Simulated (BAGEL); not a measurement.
# UHF/6-31G(d) (density fitting with qzvpp-jkfit, spherical functions) run of GeNH3Cl (SMILES [NH][GeH2][Cl])

Aim: the vertical ionisation energy of GeNH3Cl at UHF/6-31G* (density fitting with qzvpp-jkfit, spherical functions), from 2 runs. 

The calculation is run with BAGEL 1.2.2.

3 further runs of the same task are left out: 1 that didn't finish, 2 set aside as unsound or not needed.

## (1) Starting point

GeNH3Cl has 6 atoms, charge 0, and is taken as a doublet. SMILES: `[NH][GeH2][Cl]`. The shape is that of a PBE0-D4/def2-TZVP optimisation. This is one conformer, not always the lowest.

Bond lengths: N1–Ge2 1.850 Å, Ge2–Cl3 2.163 Å, N1–H4 1.025 Å, Ge2–H5 1.532 Å, Ge2–H6 1.533 Å. Angles: N1–Ge2–Cl3 112.3°, N1–Ge2–H5 108.2°, N1–Ge2–H6 108.2°, Cl3–Ge2–H5 107.3°, Cl3–Ge2–H6 107.3°, Ge2–N1–H4 110.5°, H5–Ge2–H6 113.7°.

## (2) The energy at UHF/6-31G(d) (density fitting with qzvpp-jkfit, spherical functions)

calc.json

```json
{ "bagel": [

{
  "title": "molecule",
  "basis": "6-31gs.json",
  "df_basis": "qzvpp-jkfit",
  "angstrom": "true",
  "geometry": [
    { "atom": "N", "xyz": [   -0.523200,   -1.383000,   -0.263000 ] },
    { "atom": "Ge", "xyz": [    0.415600,    0.163700,    0.121700 ] },
    { "atom": "Cl", "xyz": [   -0.803100,    1.938400,   -0.087900 ] },
    { "atom": "H", "xyz": [   -1.489900,   -1.161600,   -0.521200 ] },
    { "atom": "H", "xyz": [    1.570300,    0.283500,   -0.878700 ] },
    { "atom": "H", "xyz": [    0.872500,    0.095000,    1.582900 ] }
  ]
},
{
  "title": "uhf",
  "nopen": 1
},
{
  "title": "print",
  "file": "orbitals.molden",
  "orbitals": "true"
}

]}
```

The basis set 6-31G* is read from a file made from the Basis Set Exchange's data (not shown).

Command:

```console
BAGEL_NUM_THREADS=1 BAGEL calc.json > calc.out
```

Log:

```text
* using 1 threads per process

  ===============================================================
  ===============================================================

  *** Geometry ***

  { "atom" : "N", "xyz" : [     -0.988705,     -2.613491,     -0.496998 ] },
  { "atom" : "Ge", "xyz" : [      0.785370,      0.309348,      0.229980 ] },
  { "atom" : "Cl", "xyz" : [     -1.517639,      3.663045,     -0.166107 ] },
  { "atom" : "H", "xyz" : [     -2.815503,     -2.195106,     -0.984925 ] },
  { "atom" : "H", "xyz" : [      2.967437,      0.535737,     -1.660502 ] },
  { "atom" : "H", "xyz" : [      1.648786,      0.179524,      2.991247 ] },

  Number of auxiliary basis functions:      525

  Since a DF basis is specified, we compute 2- and 3-index integrals:
    o Being stored without compression. Storage requirement is 0.021 GB

  Number of basis functions:       70
  Number of electrons      :       59

    * METHOD: MOLECULE                             0.26

  *** Open-shell HF ***

  === Nuclear Repulsion ===
   260.8012353787

      * DIIS with orbital gradients will be used.

  === UHF iteration (6-31gs.json) ===
      0      -2590.43057064          0.04323159           0.15
      1      -2590.58864227          0.03410766           0.14
      2      -2590.69246004          0.02147552           0.17
      3      -2590.74405419          0.00258582           0.23
      4      -2590.74686629          0.00103825           0.14
      5      -2590.74727382          0.00028325           0.15
      6      -2590.74738370          0.00007259           0.15
      7      -2590.74742561          0.00002916           0.15
      8      -2590.74744109          0.00001313           0.15
      9      -2590.74744815          0.00000656           0.15
     10      -2590.74745104          0.00000298           0.15
     11      -2590.74745142          0.00000095           0.14
     12      -2590.74745144          0.00000041           0.14
     13      -2590.74745144          0.00000032           0.14
     14      -2590.74745144          0.00000024           0.14
     15      -2590.74745145          0.00000015           0.15
     16      -2590.74745145          0.00000011           0.14
     17      -2590.74745145          0.00000009           0.15
     18      -2590.74745145          0.00000005           0.15
     19      -2590.74745145          0.00000004           0.16
     20      -2590.74745145          0.00000002           0.15
     21      -2590.74745145          0.00000001           0.16
     22      -2590.74745145          0.00000000           0.15
    * SCF iteration converged.

    * S^2 (UHF) is 0.7602

    * Permanent dipole moment:
           (   -0.208860,     0.187718,    -0.044256) a.u.

    * METHOD: UHF                                  3.75

    * METHOD: PRINT                                0.01

  ===============================================================
```

Wall time 4.5 s (1 thread of Arm Neoverse V2, shared host); peak memory 0.11 GiB.

## (3) The singlet cation, same level

input.json

```json
{ "bagel": [

{
  "title": "molecule",
  "basis": "6-31gs.json",
  "df_basis": "qzvpp-jkfit",
  "angstrom": "true",
  "geometry": [
    { "atom": "N", "xyz": [      -0.523200,      -1.383000,      -0.263000 ] },
    { "atom": "Ge", "xyz": [       0.415600,       0.163700,       0.121700 ] },
    { "atom": "Cl", "xyz": [      -0.803100,       1.938400,      -0.087900 ] },
    { "atom": "H", "xyz": [      -1.489900,      -1.161600,      -0.521200 ] },
    { "atom": "H", "xyz": [       1.570300,       0.283500,      -0.878700 ] },
    { "atom": "H", "xyz": [       0.872500,       0.095000,       1.582900 ] }
  ]
},

{
  "title": "hf",
  "charge": 1
},

{
  "title": "print",
  "file": "orbitals.molden",
  "orbitals": "true"
}

]}
```

The basis set 6-31G* is read from a file made from the Basis Set Exchange's data (not shown).

Command:

```console
BAGEL_NUM_THREADS=1 BAGEL input.json > input.out
```

Log:

```text
* using 1 threads per process

  ===============================================================
  ===============================================================

  *** Geometry ***

  { "atom" : "N", "xyz" : [     -0.988705,     -2.613491,     -0.496998 ] },
  { "atom" : "Ge", "xyz" : [      0.785370,      0.309348,      0.229980 ] },
  { "atom" : "Cl", "xyz" : [     -1.517639,      3.663045,     -0.166107 ] },
  { "atom" : "H", "xyz" : [     -2.815503,     -2.195106,     -0.984925 ] },
  { "atom" : "H", "xyz" : [      2.967437,      0.535737,     -1.660502 ] },
  { "atom" : "H", "xyz" : [      1.648786,      0.179524,      2.991247 ] },

  Number of auxiliary basis functions:      525

  Since a DF basis is specified, we compute 2- and 3-index integrals:
    o Being stored without compression. Storage requirement is 0.021 GB

  Number of basis functions:       70
  Number of electrons      :       59

    * METHOD: MOLECULE                             0.25

  *** RHF ***

  === Nuclear Repulsion ===
   260.8012353787

      * DIIS with orbital gradients will be used.

  === RHF iteration (6-31gs.json) ===
      0      -2590.06479406          0.02150749           0.07
      1      -2590.18703224          0.01763839           0.06
      2      -2590.31516119          0.00323717           0.06
      3      -2590.33041090          0.00145567           0.06
      4      -2590.33368466          0.00066831           0.06
      5      -2590.33447231          0.00013366           0.08
      6      -2590.33449006          0.00004756           0.07
      7      -2590.33449165          0.00001422           0.07
      8      -2590.33449200          0.00000487           0.07
      9      -2590.33449204          0.00000167           0.07
     10      -2590.33449204          0.00000046           0.07
     11      -2590.33449204          0.00000028           0.07
     12      -2590.33449204          0.00000023           0.07
     13      -2590.33449204          0.00000018           0.07
     14      -2590.33449204          0.00000012           0.07
     15      -2590.33449204          0.00000006           0.07
     16      -2590.33449204          0.00000002           0.07
     17      -2590.33449204          0.00000001           0.07
    * SCF iteration converged.

    * Permanent dipole moment:
           (    0.187981,     2.115906,     0.216302) a.u.

    * METHOD: HF                                   1.47

    * METHOD: PRINT                                0.01

  ===============================================================
```

It took 2.1 s on 1 thread of Arm Neoverse V2, shared host; peak memory 0.11 GiB.

## (4) What came out

Level: UHF/6-31G* (density fitting with qzvpp-jkfit, spherical functions).

| quantity | value |
| --- | --- |
| doublet GeNH3Cl: total energy | -2590.74745 Eh |
| doublet GeNH3Cl: dipole moment | 0.72 D |
| doublet GeNH3Cl: ⟨S²⟩ | 0.760 |
| singlet cation: total energy | -2590.33449 Eh |
| singlet cation: HOMO energy | -17.30 eV |
| singlet cation: LUMO energy | -8.85 eV |
| singlet cation: HOMO–LUMO gap | 8.46 eV |
| vertical ionisation energy (to the singlet cation) | 11.237 eV |

**Reading.** Removing an electron at fixed nuclei costs 11.24 eV (259 kcal/mol). Only the singlet of the ionised species was computed; a triplet could lie lower.
